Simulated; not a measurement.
# CdPtC4N4: one candidate of a structure search, part 3 of 3

Where does this trial cell of CdPtC4N4 go when cell and atoms are let free?

DFT PBE, scalar-relativistic, plane waves, PAW. The steps go on from the part before.

**5. Final relaxation**

The end of the coarse run is made exact in the group found at a tolerance of 0.06 Å and reduced to its primitive cell.

Contents of input.yaml:

```yaml
crystal:
  lattice:
    - [6.1809610164, 0.0, 0.0]
    - [0.0, 6.1809610164, 0.0]
    - [0.0, 0.0, 6.1809610164]
  atoms:
    - { symbol: Cd, position: [0.5, 0.5, 0.5] }
    - { symbol: Pt, position: [0.0, 0.0, 0.0], spin: 0.67 }
    - { symbol: C, position: [0.1873282556, 0.1873282556, 0.1873282556] }
    - { symbol: C, position: [0.1873282556, 0.8126717444, 0.8126717444] }
    - { symbol: C, position: [0.8126717444, 0.1873282556, 0.8126717444] }
    - { symbol: C, position: [0.8126717444, 0.8126717444, 0.1873282556] }
    - { symbol: "N", position: [0.2966668401, 0.2966668401, 0.2966668401] }
    - { symbol: "N", position: [0.2966668401, 0.7033331599, 0.7033331599] }
    - { symbol: "N", position: [0.7033331599, 0.2966668401, 0.7033331599] }
    - { symbol: "N", position: [0.7033331599, 0.7033331599, 0.2966668401] }
basis:
  ecutwfc: 420
kpoints:
  mp_grid: { grid: [6, 6, 6] }
hamiltonian:
  xc: pbe
scf:
  occupations: { method: gaussian, width: 0.1 }
output:
  forces: true
  stress: true
  eigenvalues: true
  populations: true
magnetization:
  spin_polarized: true
relax:
  adjacent_minimum: "off"
  f_tol: 0.01
  max_steps: 80
  cell: { stress_tol: 0.05 }
```

Launch:

```bash
$ dft run input.yaml --threads 1 --pin off --max-ram 2560MiB --backend cpu --events-out ev --progress --plain --runs-dir out
```

The log of the run:

```text
Warning: RAYON_NUM_THREADS=1 ignored (pool sized by the plan → 1); use --threads N
Engine: dft, x86_64-unknown-linux-gnu
Pseudopotentials: kind: paw
Pseudopotential: Cd, paw, valence charge 20, recommended cutoff 420 eV (normal), Cd.paw
Pseudopotential: Pt, paw, valence charge 18, recommended cutoff 420 eV (normal), Pt.paw
Pseudopotential: C, paw, valence charge 4, recommended cutoff 420 eV (normal), C.paw
Pseudopotential: N, paw, valence charge 5, recommended cutoff 420 eV (normal), N.paw
Functional definition: PBE
  parameter kappa = 0.804
  parameter beta = 0.06672455060314922
  exchange = pbe_x(kappa = kappa, mu = beta*pi^2/3)
  correlation = pbe_c(beta = beta)
Crystal: 10 atoms, lattice volume = 236.139 Å³
Basis set: ecut = 420 eV, 4625 PW (Γ), exchange–correlation on 90×90×90 points (8 copies of the dense FFT grid, shifted against one another)
Bands: 48, of which v1, the nominal top of the filled ones, is band 37 counted from 1 (36 counted from 0)
Symmetry: 24 space group operations
Space group: P-43m (ITA 215), of the structure as read, at distance tolerance 6.2e-5 Å
Magnetic group: BNS 215.70 (UNI 1572), of the structure as read, at distance tolerance 6.2e-5 Å
k-points: 20 of 216 (time reversal used)
Non-local potential: Cd, projectors of the file, l = 0: 3, l = 1: 2, l = 2: 2, l = 3: 1
Non-local potential: Pt, projectors of the file, l = 0: 3, l = 1: 2, l = 2: 2, l = 3: 1
Non-local potential: C, projectors of the file, l = 0: 2, l = 1: 2, l = 2: 1
Non-local potential: N, projectors of the file, l = 0: 2, l = 1: 2, l = 2: 1
PAW form: soft (Blöchl's): semilocal exchange-correlation on the pseudo side does not see the compensation charge
PAW one-centre angular grid: Cd, 590 points (default); XC on 64 Gauss nodes
PAW one-centre angular grid: Pt, 590 points (default); XC on 64 Gauss nodes
PAW one-centre angular grid: C, 110 points (default); XC on 64 Gauss nodes
PAW one-centre angular grid: N, 110 points (default); XC on 64 Gauss nodes
Initial density: superposition of atomic densities (chi_scale 0.1, normalization cell, long waves kept (reshape's long-wave potential 0.29 eV rms))
Starting moments: Σ|m| = 0.67 μB on 1 of 10 sites
Initial wavefunctions: pseudopotential atomic-orbital guess
Functional: x = pbe(κ = 0.804, μ = 0.2195149727645171), c = pbe(β = 0.06672455060314922)
SCF iter   1: F=—  HF=-23318.984785 eV  |F-HF|=—  |Δ(HF+E_count)|=         —  Δρ=5.41e-2 (↑5.35e-2 ↓5.41e-2)  dr2=3.40e1  dr2_m=9.95e-2  M=1.693 μB ∫|m|=1.693 μB  β_m=0.30  ethr=3.10e-3  ⟨swp⟩=6.9  Hψ=8268  notcnv=0
Mixer restart at iter 1: flushing history
preconditioner: auto → none  [metal: Δε(μ)=0.005 eV  Ē_g=12.524 eV  σ=0.100 eV  W_gap=0.03  n_scr=32 (ndim 8)  ℏωp=18.4 eV  f_vac=0.314  D(μ)=15.95/eV (n_scr^D=170)  sad-step TF]
SCF iter   2: F=—  HF=-23314.916631 eV  |F-HF|=—  |Δ(HF+E_count)|=    4.07e0  Δρ=3.34e-2 (↑3.18e-2 ↓3.34e-2)  dr2=1.25e1  dr2_m=9.80e-2  M=1.923 μB ∫|m|=1.924 μB  β_m=0.49  ethr=3.10e-3  ⟨swp⟩=3.0  Hψ=4372  notcnv=0  defer=40
SCF iter   3: F=—  HF=-23311.642784 eV  |F-HF|=—  |Δ(HF+E_count)|=    3.27e0  Δρ=8.25e-3 (↑8.25e-3 ↓7.75e-3)  dr2=4.66e-1  dr2_m=8.32e-3  M=2.000 μB ∫|m|=2.001 μB  β_m=0.53  ethr=3.10e-3  ⟨swp⟩=3.9  Hψ=4618  notcnv=0  defer=40
SCF iter   4: F=—  HF=-23311.683325 eV  |F-HF|=—  |Δ(HF+E_count)|=   4.05e-2  Δρ=7.13e-3 (↑6.12e-3 ↓7.13e-3)  dr2=4.65e-1  dr2_m=2.69e-3  M=2.000 μB ∫|m|=2.002 μB  β_m=0.47  ethr=6.30e-4  ⟨swp⟩=2.2  Hψ=4048  notcnv=0  defer=40
SCF iter   5: F=—  HF=-23311.643331 eV  |F-HF|=—  |Δ(HF+E_count)|=   4.00e-2  Δρ=2.07e-3 (↑2.07e-3 ↓1.82e-3)  dr2=2.89e-2  dr2_m=1.14e-3  M=2.000 μB ∫|m|=2.003 μB  β_m=0.48  ethr=6.28e-4  ⟨swp⟩=2.0  Hψ=3459  notcnv=0  defer=40
SCF iter   6: F=—  HF=-23311.645645 eV  |F-HF|=—  |Δ(HF+E_count)|=         —  Δρ=6.67e-4 (↑6.25e-4 ↓6.67e-4)  dr2=1.94e-3  dr2_m=3.64e-4  M=2.000 μB ∫|m|=2.005 μB  β_m=0.48  ethr=3.90e-5  ⟨swp⟩=2.5  Hψ=3413  notcnv=0  defer=40
Mixer restart at iter 6: flushing history
SCF iter   7: F=—  HF=-23311.646853 eV  |F-HF|=—  |Δ(HF+E_count)|=   1.21e-3  Δρ=4.51e-4 (↑4.51e-4 ↓3.13e-4)  dr2=9.03e-4  dr2_m=1.34e-4  M=2.000 μB ∫|m|=2.005 μB  β_m=0.48  ethr=2.62e-6  ⟨swp⟩=2.0  Hψ=3337  notcnv=0  defer=40
SCF iter   8: F=—  HF=-23311.647743 eV  |F-HF|=—  |Δ(HF+E_count)|=   8.90e-4  Δρ=2.42e-4 (↑1.86e-4 ↓2.42e-4)  dr2=9.68e-5  dr2_m=5.99e-5  M=2.000 μB ∫|m|=2.006 μB  β_m=0.55  ethr=1.22e-6  ⟨swp⟩=2.0  Hψ=3082  notcnv=0  defer=40
SCF iter   9: F=—  HF=-23311.648012 eV  |F-HF|=—  |Δ(HF+E_count)|=   2.68e-4  Δρ=1.50e-4 (↑1.50e-4 ↓9.26e-5)  dr2=8.79e-5  dr2_m=1.45e-5  M=2.000 μB ∫|m|=2.006 μB  β_m=0.46  ethr=1.31e-7  ⟨swp⟩=2.1  Hψ=3350  notcnv=0  defer=40
SCF iter  10: F=—  HF=-23311.648069 eV  |F-HF|=—  |Δ(HF+E_count)|=   5.72e-5  Δρ=4.11e-5 (↑4.11e-5 ↓4.09e-5)  dr2=2.61e-6  dr2_m=2.94e-6  M=2.000 μB ∫|m|=2.006 μB  β_m=0.51  ethr=1.19e-7  ⟨swp⟩=2.0  Hψ=2936  notcnv=0  defer=40
SCF iter  11: F=—  HF=-23311.648073 eV  |F-HF|=—  |Δ(HF+E_count)|=   4.17e-6  Δρ=1.64e-5 (↑1.39e-5 ↓1.64e-5)  dr2=6.78e-7  dr2_m=3.31e-7  M=2.000 μB ∫|m|=2.007 μB  β_m=0.50  ethr=3.53e-9  ⟨swp⟩=2.5  Hψ=3387  notcnv=0  defer=40
SCF iter  12: F=—  HF=-23311.648073 eV  |F-HF|=—  |Δ(HF+E_count)|=   2.24e-7  Δρ=7.43e-6 (↑7.14e-6 ↓7.43e-6)  dr2=5.34e-8  dr2_m=9.89e-8  M=2.000 μB ∫|m|=2.007 μB  β_m=0.75  ethr=9.17e-10  ⟨swp⟩=2.0  Hψ=3034  notcnv=0  defer=40
SCF iter  13: F=—  HF=-23311.648074 eV  |F-HF|=—  |Δ(HF+E_count)|=   1.73e-7  Δρ=1.79e-6 (↑1.79e-6 ↓1.67e-6)  dr2=1.65e-9  dr2_m=5.95e-9  M=2.000 μB ∫|m|=2.007 μB  β_m=0.85  ethr=7.21e-11  ⟨swp⟩=2.3  Hψ=3232  notcnv=0  defer=40
SCF iter  14: F=-23311.648074 eV  HF=-23311.648074 eV  |F-HF|=2.04e-10  |Δ(HF+E_count)|=   3.31e-9  Δρ=3.83e-7 (↑3.83e-7 ↓3.06e-7)  dr2=4.05e-10  dr2_m=1.90e-10  M=2.000 μB ∫|m|=2.007 μB  ethr=2.23e-12  ⟨swp⟩=9.2  Hψ=8510  notcnv=0
SCF 1 converged in 14 iterations: F = -23311.648074 eV  dr2 = 4.05e-10
relax step   1: F+E_penalty+E_count = -23311.64807351 eV  Δ(F+E_penalty+E_count) = +0.000e0 eV  max|allowed force component| = 3.607e-3 eV/Å  Δτ_max = 0.0000 Å  P = +0.337 GPa  Ω = 236.139 Å³  (14 SCF iters, dr2 threshold 1.00e-7 eV, accepted)
[... 17 lines left out ...]
relax step   2: F+E_penalty+E_count = -23311.64759280 eV  Δ(F+E_penalty+E_count) = +4.807e-4 eV  max|allowed force component| = 1.350e-2 eV/Å  Δτ_max = 0.0021 Å  P = +0.062 GPa  Ω = 237.421 Å³  energy of the carried Pulay correction = -2.099e-3 eV  (8 SCF iters, dr2 threshold 2.84e-7 eV, accepted)
[... 12 lines left out ...]
relax step   3: F+E_penalty+E_count = -23311.64712545 eV  Δ(F+E_penalty+E_count) = +4.674e-4 eV  max|allowed force component| = 2.249e-3 eV/Å  Δτ_max = 0.0006 Å  P = -0.002 GPa  Ω = 237.766 Å³  energy of the carried Pulay correction = -2.662e-3 eV  (8 SCF iters, dr2 threshold 1.14e-8 eV, accepted)
[... 13 lines left out ...]
relax step   4: F+E_penalty+E_count = -23311.65007535 eV  Δ(F+E_penalty+E_count) = -2.950e-3 eV  max|allowed force component| = 2.402e-3 eV/Å  Δτ_max = 0.0000 Å  P = +0.014 GPa  Ω = 237.766 Å³  stress off target by 1.41e-2 GPa  SCF on the basis re-selected at this cell (its energy is not comparable with the rows above)  (9 SCF iters)
basis re-selected at this cell: Δ(F+E_penalty+E_count) = -2.950e-3 eV, ΔP = +0.016 GPa vs the last step (what re-selecting the basis moved, of the pressure what is left beyond the Pulay correction that the steps carried, after the strain that the cell walked since its last selection, with what the two solves' SCF thresholds leave and, on support functions, any second-order correction that the steps lacked; it is no measure of the basis error at this ecutwfc). This SCF's stress stands 1.41e-2 GPa from its target on what of the cell is left free (relax.cell.stress_tol is 5.00e-2 GPa) and its largest allowed force component is 2.40e-3 eV/Å (relax.f_tol is 1.00e-2 eV/Å): within both
SCF converged after 9 iterations
Magnetization: 2.0000 μB (38.0000 up, 36.0000 down)
Absolute magnetization: 2.0076 μB (∫|ρ↑−ρ↓|, with the PAW one-centre terms)
Spin contamination: 0.0021 ħ² per cell (⟨S²⟩ above its minimum at these occupations)
Per-site moments (μB) at R_I (Å): [(0.009248593393876304, 0.9008611705286184), (0.6154117063964899, 0.8292102379397275), (0.025261539419174094, 0.4830473848198531), (0.025261539419174014, 0.48304738481985265), (0.025261539419173997, 0.48304738481985265), (0.025261539419173973, 0.48304738481985265), (0.041177527340598895, 0.4830473848198531), (0.041177527340598784, 0.48304738481985265), (0.04117752734059881, 0.48304738481985265), (0.04117752734059884, 0.48304738481985265)]
Free energy (F): -23311.650075 eV
Harris-Foulkes:  -23311.650075 eV  (|F-HF|=4.00e-11)
Internal energy: -23311.594330 eV  (E = F + TS)
E sigma→0 (E₀):  -23311.622203 eV
Entropy (-TS):   -0.055746 eV (-5.575 meV/atom)
Fermi energy:    1.006399 eV
--- Per-component energies (eV) ---
  E_band       = -1404.911696
  E_kinetic    = 1990.206055
  E_local      = -11113.022133  (includes V_loc(G=0)·N_el)
  E_nonlocal   = 534.007019
  E_hartree    = 4580.070781
  E_xc         = -854.004214
  E_vxc        = -1044.002681  (∫ρ·V_xc dr)
  E_paw        = -14443.757215  (= ΣΔE_a)
  E_vpaw       = -932.241856  (= ΣTr[D̂ρ^β])
  E_aug_tail   = 0.000636  (compensation charges beyond the density's cutoff)
  E_ewald      = -4005.095259
  E_smearing   = -0.055746  (= −TS)
  E_closure    = 0.000000  (closes the sum)
  Σ components = -23311.650075   (vs F -23311.650075, Δ=0.00e0)
--- Forces (eV/Å), atoms counted from 1 ---
  atom   1  Cd    -0.00000000    -0.00000000    -0.00000000
  atom   2  Pt    -0.00000000     0.00000000     0.00000000
  atom   3  C      0.00199646     0.00199646     0.00199646
  atom   4  C      0.00199646    -0.00199646    -0.00199646
  atom   5  C     -0.00199646     0.00199646    -0.00199646
  atom   6  C     -0.00199646    -0.00199646     0.00199646
  atom   7  N     -0.00240174    -0.00240174    -0.00240174
  atom   8  N     -0.00240174     0.00240174     0.00240174
  atom   9  N      0.00240174    -0.00240174     0.00240174
  atom  10  N      0.00240174     0.00240174    -0.00240174
  max |Σ_I F_I| component: 3.08e-17 eV/Å
--- Stress (GPa, compression-positive) ---
        0.014080       0.000000      -0.000000
        0.000000       0.014080      -0.000000
       -0.000000      -0.000000       0.014080
  P = ⅓ Tr σ = 0.0141 GPa (0.141 kbar)
--- Band table (eV; the first three rows and the last of 40) ---
  k-point 0 ↑: bands = ["-100.3853", "-98.2896", "-61.4729", "-61.4729", "-61.4729", "-52.5292", "-52.5292", "-52.5292", "-16.4231", "-16.3500", "-16.3500", "-16.3500", "-7.4608", "-7.4608", "-7.4608", "-7.4512", "-6.4253", "-6.4253", "-6.0045", "-6.0045", "-6.0045", "-5.3676", "-3.6451", "-3.6451", "-3.5721", "-3.5721", "-3.5721", "-2.3705", "-2.3705", "-2.3705", "-2.2812", "-2.2812", "-2.2812", "-1.3160", "-1.3160", "0.3037", "0.3037", "0.3037", "5.4009", "5.5590", "5.5590", "5.5590", "6.1906", "6.1906", "6.1906", "6.2407", "6.2407", "7.0423"]
[... 3 lines left out ...]
--- Relaxed structure (3 steps of the walk, 3 accepted, 1 SCFs on fresh bases) ---
  F+E_penalty+E_count = -23311.65007535 eV   max|allowed force component| = 2.402e-3 eV/Å   (the final SCF, on the basis selected at the relaxed cell)
  cell:  # Å, volume = 237.7664 Å³
    - [6.195125968744541, -1.6049416203226964e-34, 6.098778157226247e-34]
    - [-3.209883240645393e-35, 6.195125968744541, 3.691365726742202e-34]
    - [6.098778157226247e-34, 3.691365726742202e-34, 6.195125968744541]
  atoms:
    - { symbol: Cd, position: [0.49999999999999994, 0.49999999999999994, 0.49999999999999994] }
    - { symbol: Pt, position: [-1.575948928909091e-20, -5.1526678023462726e-21, -4.220802348730447e-21] }
    - { symbol: C, position: [0.18733974887712798, 0.18733974887712798, 0.18733974887712798] }
    - { symbol: C, position: [0.18733974887712798, 0.8126602511228719, 0.8126602511228719] }
    - { symbol: C, position: [0.8126602511228719, 0.18733974887712798, 0.8126602511228719] }
    - { symbol: C, position: [0.8126602511228719, 0.8126602511228719, 0.18733974887712798] }
    - { symbol: N, position: [0.296472477378826, 0.296472477378826, 0.296472477378826] }
    - { symbol: N, position: [0.296472477378826, 0.703527522621174, 0.703527522621174] }
    - { symbol: N, position: [0.703527522621174, 0.296472477378826, 0.703527522621174] }
    - { symbol: N, position: [0.703527522621174, 0.703527522621174, 0.296472477378826] }
--- Löwdin populations: 10 sites ---
  site symbol       q [e]    m [muB]
     0     Cd     18.4944     0.0094
     1     Pt     16.9181     0.8591
     2      C      4.1000     0.1599
     3      C      4.1000     0.1599
     4      C      4.1000     0.1599
     5      C      4.1000     0.1599
     6      N      5.3601     0.0965
     7      N      5.3601     0.0965
     8      N      5.3601     0.0965
     9      N      5.3601     0.0965
  spilling = 0.010094 (of n_electrons = 74.000000)
```

It took 3.5 min on 1 thread of Intel Xeon Platinum 8259CL at 2.50GHz (Skylake/Cascade Lake), shared host; peak memory 0.74 GiB.

Relaxation path:

```csv
step,energy from step 1 (eV/cell),largest force component (eV/Å),pressure (GPa),volume (Å³)
1,0.0000,0.0036,0.34,236.14
2,0.0005,0.0135,0.06,237.42
3,0.0009,0.0022,0.00,237.77
4,-0.0020,0.0024,0.01,237.77
```

Step 1 is the start. Step 4 repeats the geometry before it on a plane-wave basis chosen anew for that cell, so its energy need not be comparable with the rows above.

|  | before | after | change |
| --- | --- | --- | --- |
| a (Å) | 6.181 | 6.195 | +0.2 % |
| b (Å) | 6.181 | 6.195 | +0.2 % |
| c (Å) | 6.181 | 6.195 | +0.2 % |
| volume (Å³/atom) | 23.61 | 23.78 | +0.7 % |
| shortest distance (Å) | 1.171 | 1.171 | 0.0 % |
| space group (0.01 Å) | P-43m | P-43m | same |

Forces and stress were held to the start's 24 operations: a distortion of lower symmetry was not tested.

Site by site:

```
atom  moment in the atom's sphere (μB)  Löwdin electrons
 Cd1                              0.01             18.49
 Pt2                              0.62             16.92
  C3                              0.03              4.10
  C4                              0.03              4.10
  C5                              0.03              4.10
  C6                              0.03              4.10
  N7                              0.04              5.36
  N8                              0.04              5.36
  N9                              0.04              5.36
 N10                              0.04              5.36
```

The Löwdin counts miss 0.75 of the 74 electrons, which the atomic orbitals do not span, so they are no charges.

**6. Outcome**

This closing draws on all 3 parts. Changes of volume or cell count from the first structure of part 1.

| quantity | value |
| --- | --- |
| symmetry at the end (tolerance 0.05 Å) | space group P-43m (No. 215) |
| conventional cell | a = 6.195 Å, b = 6.195 Å, c = 6.195 Å, α = 90.00°, β = 90.00°, γ = 90.00° |
| volume | 23.78 Å³/atom |
| energy over the elements (uncorrected; H, N, O, F and Cl as molecules) | +0.57 eV/atom |
| gap on the mesh | none (metal) |
| total moment | 2.00 μB/cell |

In words: The space group P-43m (No. 215) is kept, and the volume per atom grows by 10.8 % from the first guess. The formation energy is positive, so the separate elements lie lower. No finished test with a distortion of lower symmetry is shown, so the end may be a saddle point. The runs treat Pt without spin-orbit coupling. Other magnetic orders were not searched.
